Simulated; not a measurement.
# Sr4AgRu: from a guess to a relaxed structure

Where does this trial cell of Sr4AgRu go when cell and atoms are let free?

Method: DFT PBE, scalar-relativistic, plane waves, PAW.

### 1 The structure to begin with

Symmetry: P6/mmm, No. 191, hexagonal system. Conventional cell: a = 5.239 Å, b = 5.239 Å, c = 6.589 Å, α = 90.00°, β = 90.00°, γ = 120.00°. Sr (site symmetry -6m2) is surrounded by 5 Sr at 3.02 to 3.29 Å and 3 Ru at 3.02 Å. Sr (site symmetry -6m2) is surrounded by 5 Sr at 3.02 to 3.29 Å and 3 Ag at 3.02 Å. Ag (site symmetry 6/mmm) has 6 Sr at 3.02 Å and 2 Ru at 3.29 Å as nearest neighbours. Ru (site symmetry 6/mmm) has 6 Sr at 3.02 Å and 2 Ag at 3.29 Å as nearest neighbours.

As a file:

```xyz
6
Lattice="5.2393 0.0000 0.0000 -2.6196 4.5374 0.0000 0.0000 0.0000 6.5890" Properties=species:S:1:pos:R:3 pbc="T T T"
Sr    0.0000    3.0249    3.2945
Sr    2.6196    1.5125    3.2945
Sr    0.0000    3.0249    0.0000
Sr    2.6196    1.5125    0.0000
Ag    0.0000    0.0000    0.0000
Ru    0.0000    0.0000    3.2945
```

A structure generator made this guess: random cell by space group and Wyckoff sites (P6/mmm, No. 191). The dimensions are guesses.

### 2 A first look at the guess

input.yaml

```yaml
crystal:
  lattice:
    - [5.23929607, 0.0, 0.0]
    - [-2.61964803, 4.53736349, 0.0]
    - [0.0, 0.0, 6.58897634]
  atoms:
    - { symbol: Sr, position: [0.33333333, 0.66666667, 0.5] }
    - { symbol: Sr, position: [0.66666667, 0.33333333, 0.5] }
    - { symbol: Sr, position: [0.33333333, 0.66666667, 0.0] }
    - { symbol: Sr, position: [0.66666667, 0.33333333, 0.0] }
    - { symbol: Ag, position: [0.0, 0.0, 0.0] }
    - { symbol: Ru, position: [0.0, 0.0, 0.5] }
basis:
  ecutwfc: 420
kpoints:
  mp_grid: { grid: [6, 6, 4] }
hamiltonian:
  xc: pbe
scf:
  occupations: { method: gaussian, width: 0.1 }
  lower_state_search: "off"
output:
  forces: true
  stress: true
  eigenvalues: true
```

Run with:

```
dft run input.yaml --threads 1 --pin off --max-ram 2560MiB --backend cpu --events-out ev --progress --plain --runs-dir out
```

Standard output (excerpt; [...] marks lines left out):

```text
[...]
SCF converged after 8 iterations
Free energy (F): -27640.614301 eV
[...]
E sigma→0 (E₀):  -27640.601545 eV
Entropy (-TS):   -0.025511 eV (-4.252 meV/atom)
Fermi energy:    11.914907 eV
[...]
--- Forces (eV/Å), atoms counted from 1 ---
  atom   1  Sr     0.00000000     0.00000000    -0.00000000
  atom   2  Sr    -0.00000000    -0.00000000     0.00000000
  atom   3  Sr     0.00000000     0.00000000    -0.00000000
  atom   4  Sr    -0.00000000    -0.00000000     0.00000000
  atom   5  Ag    -0.00000000    -0.00000000     0.00000000
  atom   6  Ru    -0.00000000    -0.00000000     0.00000000
[...]
--- Stress (GPa, compression-positive) ---
       13.152226       0.000000       0.000000
       -0.000000      13.152226       0.000000
        0.000000       0.000000       2.654856
  P = ⅓ Tr σ = 9.6531 GPa (96.531 kbar)
--- Band table (eV; the first three rows and the last of 21) ---
[...]
```

It took 5.5 s on 1 thread of Intel Xeon 6975P-C (Granite Rapids), shared host; peak memory 0.52 GiB.

From the probe: pressure 9.7 GPa, largest force 0.00 eV/Å, gap on this mesh none (metal). A cheap, loose relaxation comes first.

### 3 Rough relaxation on the coarse mesh

Edit input.yaml of step 2 so:

```diff
@@ -25 +25,6 @@
   eigenvalues: true
+relax:
+  adjacent_minimum: "off"
+  f_tol: 0.04
+  max_steps: 70
+  cell: { stress_tol: 0.4 }
```

Run with:

```
dft run input.yaml --threads 1 --pin off --max-ram 2560MiB --backend cpu --events-out ev --progress --plain --runs-dir out
```

Standard output:

```text
Warning: RAYON_NUM_THREADS=1 ignored (pool sized by the plan → 1); use --threads N
Engine: dft, x86_64-unknown-linux-gnu
Pseudopotentials: kind: paw
Pseudopotential: Sr, paw, valence charge 10, recommended cutoff 420 eV (normal), Sr.paw
Pseudopotential: Ag, paw, valence charge 19, recommended cutoff 420 eV (normal), Ag.paw
Pseudopotential: Ru, paw, valence charge 16, recommended cutoff 420 eV (normal), Ru.paw
Functional definition: PBE
  parameter kappa = 0.804
  parameter beta = 0.06672455060314922
  exchange = pbe_x(kappa = kappa, mu = beta*pi^2/3)
  correlation = pbe_c(beta = beta)
Crystal: 6 atoms, lattice volume = 156.637 Å³
Basis set: ecut = 420 eV, 3089 PW (Γ), exchange–correlation on 72×72×90 points (8 copies of the dense FFT grid, shifted against one another)
Bands: 45, of which v1, the nominal top of the filled ones, is band 38 counted from 1 (37 counted from 0)
Symmetry: 24 space group operations
Space group: P6/mmm (ITA 191), of the structure as read, at distance tolerance 5.4e-5 Å
k-points: 21 of 144
Non-local potential: Sr, projectors of the file, l = 0: 3, l = 1: 2, l = 2: 2
Non-local potential: Ag, projectors of the file, l = 0: 3, l = 1: 2, l = 2: 2, l = 3: 1
Non-local potential: Ru, projectors of the file, l = 0: 3, l = 1: 2, l = 2: 2, l = 3: 1
PAW form: soft (Blöchl's): semilocal exchange-correlation on the pseudo side does not see the compensation charge
PAW one-centre angular grid: Sr, 110 points (default); XC on 64 Gauss nodes
PAW one-centre angular grid: Ag, 590 points (default); XC on 64 Gauss nodes
PAW one-centre angular grid: Ru, 590 points (default); XC on 64 Gauss nodes
Initial density: superposition of atomic densities (neutral atoms: chi_scale 0, normalization atom), corrected by the library's trained network
Initial wavefunctions: pseudopotential atomic-orbital guess
Functional: x = pbe(κ = 0.804, μ = 0.2195149727645171), c = pbe(β = 0.06672455060314922)
SCF iter   1: F=—  HF=-27640.625670 eV  |F-HF|=—  |Δ(HF+E_count)|=         —  Δρ=6.48e-3  dr2=2.09e-1  ethr=1.77e-3  ⟨swp⟩=11.6  Hψ=4732  notcnv=0
preconditioner: auto → Kerker (q_TF=auto, 2.413 Å⁻¹)  [metal: Δε(μ)=0.060 eV  Ē_g=11.193 eV  σ=0.100 eV  W_gap=0.31  n_scr=40 (ndim 8)  ℏωp=21.2 eV  f_vac=0.000  D(μ)=4.40/eV (n_scr^D=22)]
SCF iter   2: F=—  HF=-27640.621257 eV  |F-HF|=—  |Δ(HF+E_count)|=   4.41e-3  Δρ=3.18e-3  dr2=5.86e-2  ethr=2.78e-4  ⟨swp⟩=1.1  Hψ=1118  notcnv=0
SCF iter   3: F=—  HF=-27640.615547 eV  |F-HF|=—  |Δ(HF+E_count)|=   5.71e-3  Δρ=1.65e-3  dr2=1.19e-2  ethr=7.82e-5  ⟨swp⟩=1.9  Hψ=998  notcnv=0  defer=1
SCF iter   4: F=—  HF=-27640.614352 eV  |F-HF|=—  |Δ(HF+E_count)|=   1.20e-3  Δρ=4.37e-4  dr2=4.86e-4  ethr=1.58e-5  ⟨swp⟩=2.0  Hψ=1067  notcnv=0  defer=1
SCF iter   5: F=—  HF=-27640.614327 eV  |F-HF|=—  |Δ(HF+E_count)|=   2.43e-5  Δρ=1.62e-4  dr2=5.04e-5  ethr=6.48e-7  ⟨swp⟩=2.0  Hψ=1247  notcnv=0  defer=1
SCF iter   6: F=—  HF=-27640.614302 eV  |F-HF|=—  |Δ(HF+E_count)|=   2.50e-5  Δρ=5.77e-5  dr2=7.28e-6  ethr=6.72e-8  ⟨swp⟩=2.3  Hψ=1662  notcnv=0  defer=3
SCF iter   7: F=—  HF=-27640.614301 eV  |F-HF|=—  |Δ(HF+E_count)|=   1.72e-6  Δρ=1.15e-5  dr2=2.15e-7  ethr=9.71e-9  ⟨swp⟩=2.0  Hψ=1608  notcnv=0  defer=3
SCF iter   8: F=-27640.614301 eV  HF=-27640.614301 eV  |F-HF|=1.40e-8  |Δ(HF+E_count)|=   2.16e-8  Δρ=3.66e-6  dr2=3.23e-8  ethr=1.33e-10  ⟨swp⟩=11.0  Hψ=4394  notcnv=0
SCF 1 converged in 8 iterations: F = -27640.614301 eV  dr2 = 3.23e-8
relax step   1: F+E_penalty+E_count = -27640.61430071 eV  Δ(F+E_penalty+E_count) = +0.000e0 eV  max|allowed force component| = 7.093e-17 eV/Å  Δτ_max = 0.0000 Å  P = +9.653 GPa  Ω = 156.637 Å³  (8 SCF iters, dr2 threshold 1.00e-7 eV, accepted)
Crystal: 6 atoms, lattice volume = 174.379 Å³
Basis set: ecut = 420 eV, 3413 PW (Γ), exchange–correlation on 72×72×90 points (8 copies of the dense FFT grid, shifted against one another)
Initial density: handed on by an earlier stage of this run
Initial wavefunctions: those handed on with the density
SCF iter   1: F=—  HF=-27641.764879 eV  |F-HF|=—  |Δ(HF+E_count)|=         —  Δρ=2.47e-2  dr2=2.61e0  ethr=3.10e-3  ⟨swp⟩=9.4  Hψ=4075  notcnv=0
preconditioner: auto → Kerker (q_TF=auto, 2.370 Å⁻¹)  [metal: Δε(μ)=0.075 eV  Ē_g=11.153 eV  σ=0.100 eV  W_gap=0.40  n_scr=40 (ndim 8)  ℏωp=20.1 eV  f_vac=0.000  D(μ)=3.63/eV (n_scr^D=22)]
SCF iter   2: F=—  HF=-27641.546573 eV  |F-HF|=—  |Δ(HF+E_count)|=   2.18e-1  Δρ=7.89e-3  dr2=3.15e-1  ethr=3.10e-3  ⟨swp⟩=1.6  Hψ=1138  notcnv=0
SCF iter   3: F=—  HF=-27641.508064 eV  |F-HF|=—  |Δ(HF+E_count)|=   3.85e-2  Δρ=2.33e-3  dr2=2.14e-2  ethr=4.21e-4  ⟨swp⟩=2.0  Hψ=1039  notcnv=0  defer=16
SCF iter   4: F=—  HF=-27641.503671 eV  |F-HF|=—  |Δ(HF+E_count)|=   4.39e-3  Δρ=1.16e-3  dr2=2.59e-3  ethr=2.85e-5  ⟨swp⟩=2.0  Hψ=1198  notcnv=0  defer=16
SCF iter   5: F=—  HF=-27641.502996 eV  |F-HF|=—  |Δ(HF+E_count)|=   6.75e-4  Δρ=3.18e-4  dr2=3.78e-4  ethr=3.46e-6  ⟨swp⟩=2.3  Hψ=1862  notcnv=0  defer=17
SCF iter   6: F=—  HF=-27641.502921 eV  |F-HF|=—  |Δ(HF+E_count)|=   7.53e-5  Δρ=1.10e-4  dr2=3.40e-5  ethr=5.04e-7  ⟨swp⟩=2.0  Hψ=1110  notcnv=0  defer=17
SCF iter   7: F=—  HF=-27641.502918 eV  |F-HF|=—  |Δ(HF+E_count)|=   3.41e-6  Δρ=2.44e-5  dr2=1.49e-6  ethr=4.53e-8  ⟨swp⟩=2.6  Hψ=1552  notcnv=0  defer=17
SCF iter   8: F=-27641.502918 eV  HF=-27641.502918 eV  |F-HF|=3.20e-8  |Δ(HF+E_count)|=   7.14e-9  Δρ=5.81e-6  dr2=8.43e-8  ethr=8.00e-10  ⟨swp⟩=10.6  Hψ=4212  notcnv=0
SCF 2 converged in 8 iterations: F = -27641.502918 eV  dr2 = 8.43e-8
relax step   2: F+E_penalty+E_count = -27641.50291769 eV  Δ(F+E_penalty+E_count) = -8.886e-1 eV  max|allowed force component| = 9.098e-17 eV/Å  Δτ_max = 0.0000 Å  P = +4.078 GPa  Ω = 174.379 Å³  energy of the carried Pulay correction = -1.620e-3 eV  (8 SCF iters, dr2 threshold 6.00e-7 eV, accepted)
Crystal: 6 atoms, lattice volume = 191.595 Å³
Basis set: ecut = 420 eV, 3767 PW (Γ), exchange–correlation on 72×72×90 points (8 copies of the dense FFT grid, shifted against one another)
SCF iter   1: F=—  HF=-27642.019042 eV  |F-HF|=—  |Δ(HF+E_count)|=         —  Δρ=2.45e-2  dr2=2.95e0  ethr=3.10e-3  ⟨swp⟩=8.0  Hψ=3351  notcnv=0
preconditioner: auto → Kerker (q_TF=auto, 2.333 Å⁻¹)  [metal: Δε(μ)=0.037 eV  Ē_g=11.023 eV  σ=0.100 eV  W_gap=0.21  n_scr=40 (ndim 8)  ℏωp=19.2 eV  f_vac=0.000  D(μ)=3.30/eV (n_scr^D=20)]
SCF iter   2: F=—  HF=-27641.808711 eV  |F-HF|=—  |Δ(HF+E_count)|=   2.10e-1  Δρ=7.72e-3  dr2=3.50e-1  ethr=3.10e-3  ⟨swp⟩=1.1  Hψ=1117  notcnv=0
SCF iter   3: F=—  HF=-27641.776253 eV  |F-HF|=—  |Δ(HF+E_count)|=   3.25e-2  Δρ=2.02e-3  dr2=1.39e-2  ethr=4.67e-4  ⟨swp⟩=2.0  Hψ=1014  notcnv=0  defer=13
SCF iter   4: F=—  HF=-27641.773974 eV  |F-HF|=—  |Δ(HF+E_count)|=   2.28e-3  Δρ=7.85e-4  dr2=1.94e-3  ethr=1.85e-5  ⟨swp⟩=2.0  Hψ=1546  notcnv=0  defer=13
SCF iter   5: F=—  HF=-27641.773663 eV  |F-HF|=—  |Δ(HF+E_count)|=   3.11e-4  Δρ=2.75e-4  dr2=2.81e-4  ethr=2.59e-6  ⟨swp⟩=2.2  Hψ=1885  notcnv=0  defer=15
SCF iter   6: F=—  HF=-27641.773662 eV  |F-HF|=—  |Δ(HF+E_count)|=   9.91e-7  Δρ=1.28e-4  dr2=8.13e-5  ethr=3.74e-7  ⟨swp⟩=2.0  Hψ=1189  notcnv=0  defer=17
SCF iter   7: F=—  HF=-27641.773656 eV  |F-HF|=—  |Δ(HF+E_count)|=   6.05e-6  Δρ=3.14e-5  dr2=3.22e-6  ethr=1.08e-7  ⟨swp⟩=2.0  Hψ=1035  notcnv=0  defer=17
SCF iter   8: F=-27641.773656 eV  HF=-27641.773656 eV  |F-HF|=1.07e-7  |Δ(HF+E_count)|=   7.35e-8  Δρ=7.66e-6  dr2=1.65e-7  ethr=8.00e-10  ⟨swp⟩=10.4  Hψ=4477  notcnv=0
SCF 3 converged in 8 iterations: F = -27641.773656 eV  dr2 = 1.65e-7
relax step   3: F+E_penalty+E_count = -27641.77365607 eV  Δ(F+E_penalty+E_count) = -2.707e-1 eV  max|allowed force component| = 1.156e-16 eV/Å  Δτ_max = 0.0000 Å  P = +1.074 GPa  Ω = 191.595 Å³  energy of the carried Pulay correction = -3.056e-3 eV  (8 SCF iters, dr2 threshold 6.00e-7 eV, accepted)
Crystal: 6 atoms, lattice volume = 198.767 Å³
Basis set: ecut = 420 eV, 3899 PW (Γ), exchange–correlation on 72×72×90 points (8 copies of the dense FFT grid, shifted against one another)
iter 1 solved again at ethr=7.23e-4 eV; its pass at ethr=3.10e-3 eV (dr2=5.42e-1 eV) is discarded
SCF iter   1: F=—  HF=-27641.839202 eV  |F-HF|=—  |Δ(HF+E_count)|=         —  Δρ=1.03e-2  dr2=5.49e-1  ethr=7.23e-4  ⟨swp⟩=1.1  Hψ=4306  notcnv=0
preconditioner: auto → Kerker (q_TF=auto, 2.319 Å⁻¹)  [metal: Δε(μ)=0.049 eV  Ē_g=3.528 eV  σ=0.100 eV  W_gap=0.27  n_scr=40 (ndim 8)  ℏωp=13.7 eV  f_vac=0.000  D(μ)=3.13/eV (n_scr^D=20)]
SCF iter   2: F=—  HF=-27641.805708 eV  |F-HF|=—  |Δ(HF+E_count)|=   3.35e-2  Δρ=3.45e-3  dr2=7.13e-2  ethr=7.23e-4  ⟨swp⟩=1.0  Hψ=946  notcnv=0
SCF iter   3: F=—  HF=-27641.800254 eV  |F-HF|=—  |Δ(HF+E_count)|=   5.45e-3  Δρ=6.83e-4  dr2=1.91e-3  ethr=9.51e-5  ⟨swp⟩=2.0  Hψ=990  notcnv=0
SCF iter   4: F=—  HF=-27641.800097 eV  |F-HF|=—  |Δ(HF+E_count)|=   1.57e-4  Δρ=2.46e-4  dr2=1.30e-4  ethr=2.54e-6  ⟨swp⟩=2.0  Hψ=1226  notcnv=0
SCF iter   5: F=—  HF=-27641.800109 eV  |F-HF|=—  |Δ(HF+E_count)|=   1.19e-5  Δρ=8.21e-5  dr2=2.93e-5  ethr=1.73e-7  ⟨swp⟩=2.2  Hψ=1732  notcnv=0
SCF iter   6: F=—  HF=-27641.800105 eV  |F-HF|=—  |Δ(HF+E_count)|=   4.22e-6  Δρ=2.70e-5  dr2=3.34e-6  ethr=3.91e-8  ⟨swp⟩=2.0  Hψ=1197  notcnv=0
SCF iter   7: F=-27641.800105 eV  HF=-27641.800105 eV  |F-HF|=1.12e-7  |Δ(HF+E_count)|=   3.50e-7  Δρ=7.59e-6  dr2=2.13e-7  ethr=8.00e-10  ⟨swp⟩=8.0  Hψ=4264  notcnv=0
SCF 4 converged in 7 iterations: F = -27641.800105 eV  dr2 = 2.13e-7
relax step   4: F+E_penalty+E_count = -27641.80010454 eV  Δ(F+E_penalty+E_count) = -2.645e-2 eV  max|allowed force component| = 1.465e-16 eV/Å  Δτ_max = 0.0000 Å  P = +0.158 GPa  Ω = 198.767 Å³  energy of the carried Pulay correction = -3.615e-3 eV  (7 SCF iters, dr2 threshold 6.00e-7 eV, accepted)
Basis set: ecut = 420 eV, 3899 PW (Γ), exchange–correlation on 80×80×96 points (8 copies of the dense FFT grid, shifted against one another)
Initial wavefunctions: pseudopotential atomic-orbital guess (no wavefunctions were taken with the density)
iter 1 solved again at ethr=2.31e-5 eV; its pass at ethr=3.10e-3 eV (dr2=1.74e-2 eV) is discarded
SCF iter   1: F=—  HF=-27641.807820 eV  |F-HF|=—  |Δ(HF+E_count)|=         —  Δρ=5.81e-4  dr2=6.85e-5  ethr=2.31e-5  ⟨swp⟩=3.3  Hψ=6765  notcnv=0
eigensolver tolerance schedule: the retry pair's looser diagonalisation over-reported the residual by 252.57 of it (diagonalisation noise at an unbounded share of the residual, at the tolerance the schedule requests for it); recorded, not acted on — ethr = c·dr2/N_el stays at c = 1.0e-1
preconditioner: auto → Kerker (q_TF=auto, 2.319 Å⁻¹)  [metal: Δε(μ)=0.030 eV  Ē_g=3.407 eV  σ=0.100 eV  W_gap=0.16  n_scr=40 (ndim 8)  ℏωp=13.7 eV  f_vac=0.000  D(μ)=2.97/eV (n_scr^D=20)]
SCF iter   2: F=—  HF=-27641.809783 eV  |F-HF|=—  |Δ(HF+E_count)|=   1.96e-3  Δρ=2.93e-4  dr2=1.42e-5  ethr=9.13e-8  ⟨swp⟩=2.1  Hψ=1798  notcnv=0
SCF iter   3: F=—  HF=-27641.810374 eV  |F-HF|=—  |Δ(HF+E_count)|=   5.92e-4  Δρ=1.03e-4  dr2=4.96e-6  ethr=1.89e-8  ⟨swp⟩=2.0  Hψ=1530  notcnv=0
SCF iter   4: F=—  HF=-27641.810659 eV  |F-HF|=—  |Δ(HF+E_count)|=   2.85e-4  Δρ=7.44e-6  dr2=9.26e-8  ethr=6.62e-9  ⟨swp⟩=2.0  Hψ=1107  notcnv=0
SCF iter   5: F=—  HF=-27641.810659 eV  |F-HF|=—  |Δ(HF+E_count)|=   2.20e-8  Δρ=2.07e-6  dr2=1.18e-8  ethr=1.23e-10  ⟨swp⟩=2.1  Hψ=1644  notcnv=0
SCF iter   6: F=-27641.810659 eV  HF=-27641.810659 eV  |F-HF|=1.97e-9  |Δ(HF+E_count)|=   3.35e-9  Δρ=7.92e-7  dr2=3.09e-9  ethr=5.12e-12  ⟨swp⟩=6.9  Hψ=3819  notcnv=0
SCF 5 converged in 6 iterations: F = -27641.810659 eV  dr2 = 3.09e-9
relax step   5: F+E_penalty+E_count = -27641.81065871 eV  Δ(F+E_penalty+E_count) = -1.055e-2 eV  max|allowed force component| = 1.203e-16 eV/Å  Δτ_max = 0.0000 Å  P = +0.275 GPa  Ω = 198.767 Å³  stress off target by 3.33e-1 GPa  SCF on the basis re-selected at this cell (its energy is not comparable with the rows above)  (6 SCF iters)
basis re-selected at this cell: Δ(F+E_penalty+E_count) = -1.055e-2 eV, ΔP = +0.117 GPa vs the last step (what re-selecting the basis moved, of the pressure what is left beyond the Pulay correction that the steps carried, after the strain that the cell walked since its last selection, with what the two solves' SCF thresholds leave and, on support functions, any second-order correction that the steps lacked; it is no measure of the basis error at this ecutwfc). The dense FFT grid was sized anew with the basis: this SCF ran on 40×40×48 points, the steps before it on 36×36×45, so part of this shift can come from that change (see relax.cell in the input reference). This SCF's stress stands 3.33e-1 GPa from its target on what of the cell is left free (relax.cell.stress_tol is 4.00e-1 GPa) and its largest allowed force component is 1.20e-16 eV/Å (relax.f_tol is 4.00e-2 eV/Å): within both
SCF converged after 6 iterations
Free energy (F): -27641.810659 eV
Harris-Foulkes:  -27641.810659 eV  (|F-HF|=1.97e-9)
Internal energy: -27641.795824 eV  (E = F + TS)
E sigma→0 (E₀):  -27641.803242 eV
Entropy (-TS):   -0.014834 eV (-2.472 meV/atom)
Fermi energy:    8.880159 eV
--- Per-component energies (eV) ---
  E_band       = -1042.299507
  E_kinetic    = 2019.484875
  E_local      = -8548.453811  (includes V_loc(G=0)·N_el)
  E_nonlocal   = 1237.102472
  E_hartree    = 3081.106392
  E_xc         = -1062.806466
  E_vxc        = -1114.276261  (∫ρ·V_xc dr)
  E_paw        = -18143.124006  (= ΣΔE_a)
  E_vpaw       = -798.371311  (= ΣTr[D̂ρ^β])
  E_aug_tail   = 0.000128  (compensation charges beyond the density's cutoff)
  E_ewald      = -6225.105408
  E_smearing   = -0.014834  (= −TS)
  E_closure    = -0.000000  (closes the sum)
  Σ components = -27641.810659   (vs F -27641.810659, Δ=0.00e0)
--- Forces (eV/Å), atoms counted from 1 ---
  atom   1  Sr    -0.00000000     0.00000000    -0.00000000
  atom   2  Sr     0.00000000    -0.00000000     0.00000000
  atom   3  Sr    -0.00000000     0.00000000    -0.00000000
  atom   4  Sr     0.00000000    -0.00000000     0.00000000
  atom   5  Ag    -0.00000000     0.00000000     0.00000000
  atom   6  Ru     0.00000000     0.00000000     0.00000000
  max |Σ_I F_I| component: 2.31e-17 eV/Å
--- Stress (GPa, compression-positive) ---
        0.333280       0.000000      -0.000000
        0.000000       0.333280       0.000000
       -0.000000       0.000000       0.158512
  P = ⅓ Tr σ = 0.2750 GPa (2.750 kbar)
--- Band table (eV; the first three rows and the last of 21) ---
  k-point 0: bands = ["-83.2503", "-62.5993", "-46.7820", "-46.7820", "-46.5790", "-32.8007", "-32.5257", "-32.5257", "-27.8416", "-27.6889", "-27.1119", "-26.9596", "-10.1592", "-10.1592", "-10.0763", "-9.8603", "-9.5165", "-9.5165", "-9.4051", "-9.4051", "-9.1196", "-8.9588", "-8.7599", "-8.7599", "4.1916", "4.2928", "4.2928", "4.5434", "4.5434", "4.6141", "6.7596", "8.1692", "8.1692", "8.2669", "8.2669", "8.6312", "8.7435", "8.8730", "8.8730", "8.9399", "8.9399", "9.2743", "9.9007", "10.6900", "10.6900"]
  k-point 1: bands = ["-83.2503", "-62.5993", "-46.7820", "-46.7820", "-46.5790", "-32.8007", "-32.5257", "-32.5257", "-27.8410", "-27.6884", "-27.1127", "-26.9603", "-10.1578", "-10.1578", "-10.0098", "-9.8044", "-9.5158", "-9.5158", "-9.4069", "-9.4069", "-9.1997", "-9.0249", "-8.7609", "-8.7609", "4.2437", "4.2924", "4.2924", "4.5488", "4.5488", "4.8160", "6.3593", "8.0405", "8.0405", "8.0855", "8.2373", "8.2373", "9.1455", "9.1455", "9.1690", "9.2153", "9.2153", "10.0382", "10.3561", "10.3561", "10.4171"]
  k-point 2: bands = ["-83.2503", "-62.5993", "-46.7820", "-46.7820", "-46.5790", "-32.8007", "-32.5257", "-32.5257", "-27.8403", "-27.6878", "-27.1135", "-26.9610", "-10.1564", "-10.1564", "-9.9271", "-9.7373", "-9.5150", "-9.5150", "-9.4088", "-9.4088", "-9.2959", "-9.1020", "-8.7618", "-8.7618", "4.2782", "4.2921", "4.2921", "4.5541", "4.5541", "5.2881", "5.6975", "7.9248", "7.9484", "7.9484", "8.2167", "8.2167", "9.5204", "9.5204", "9.6933", "9.8744", "9.8744", "9.8933", "9.8933", "9.9454", "9.9454"]
  k-point 20: bands = ["-83.2503", "-62.5993", "-46.7820", "-46.7820", "-46.5790", "-32.8007", "-32.5258", "-32.5258", "-27.7647", "-27.7647", "-27.0374", "-27.0374", "-10.2498", "-9.8408", "-9.8408", "-9.8332", "-9.8332", "-9.5019", "-9.4134", "-9.1993", "-9.1993", "-9.0890", "-9.0890", "-8.6613", "4.1469", "4.1469", "4.5222", "4.5350", "4.5350", "6.2828", "7.0422", "7.4424", "7.4424", "7.5329", "7.5329", "7.9877", "8.7991", "8.7991", "8.9772", "8.9772", "9.4065", "9.7306", "10.9143", "10.9143", "11.3165"]
--- Relaxed structure (4 steps of the walk, 4 accepted, 1 SCFs on fresh bases) ---
  F+E_penalty+E_count = -27641.81065871 eV   max|allowed force component| = 1.203e-16 eV/Å   (the final SCF, on the basis selected at the relaxed cell)
  cell:  # Å, volume = 198.7670 Å³
    - [5.748235644824013, -3.167167185575349e-9, 1.4672599731768116e-17]
    - [-2.8741178196691597, 4.9781180969404035, -7.33629985888283e-18]
    - [1.845236673704056e-17, 6.591510951826812e-33, 6.946155137941389]
  atoms:
    - { symbol: Sr, position: [0.33333333333333337, 0.6666666666666666, 0.5] }
    - { symbol: Sr, position: [0.6666666666666666, 0.33333333333333326, 0.5] }
    - { symbol: Sr, position: [0.33333333333333337, 0.6666666666666666, 2.599538318738322e-34] }
    - { symbol: Sr, position: [0.6666666666666666, 0.33333333333333326, -1.925929944387236e-34] }
    - { symbol: Ag, position: [7.65792982864413e-35, 9.904069941336349e-35, 9.273015376718553e-69] }
    - { symbol: Ru, position: [-3.851859888774472e-34, -8.489202809799999e-35, 0.5] }
```

It took 27 s on 1 thread of Intel Xeon 6975P-C (Granite Rapids), shared host; peak memory 0.57 GiB.

Relaxation path:

```
step  energy from step 1 (eV/cell)  largest force component (eV/Å)  pressure (GPa)  volume (Å³)
   1                        0.0000                          0.0000            9.65       156.64
   2                       -0.8886                          0.0000            4.08       174.38
   3                       -1.1594                          0.0000            1.07       191.60
   4                       -1.1858                          0.0000            0.16       198.77
   5                       -1.1964                          0.0000            0.28       198.77
```

Step 1 is the start. Step 5 repeats the geometry before it on a plane-wave basis chosen anew for that cell, so its energy need not be comparable with the rows above.

|  | before | after | change |
| --- | --- | --- | --- |
| a (Å) | 5.239 | 5.748 | +9.7 % |
| b (Å) | 5.239 | 5.748 | +9.7 % |
| c (Å) | 6.589 | 6.946 | +5.4 % |
| volume (Å³/atom) | 26.11 | 33.13 | +26.9 % |
| shortest distance (Å) | 3.025 | 3.319 | +9.7 % |
| space group (0.01 Å) | P6/mmm | P6/mmm | same |

Forces and stress were held to the start's 24 operations: a distortion of lower symmetry was not tested.

(Part 1 of 2 ends here.)
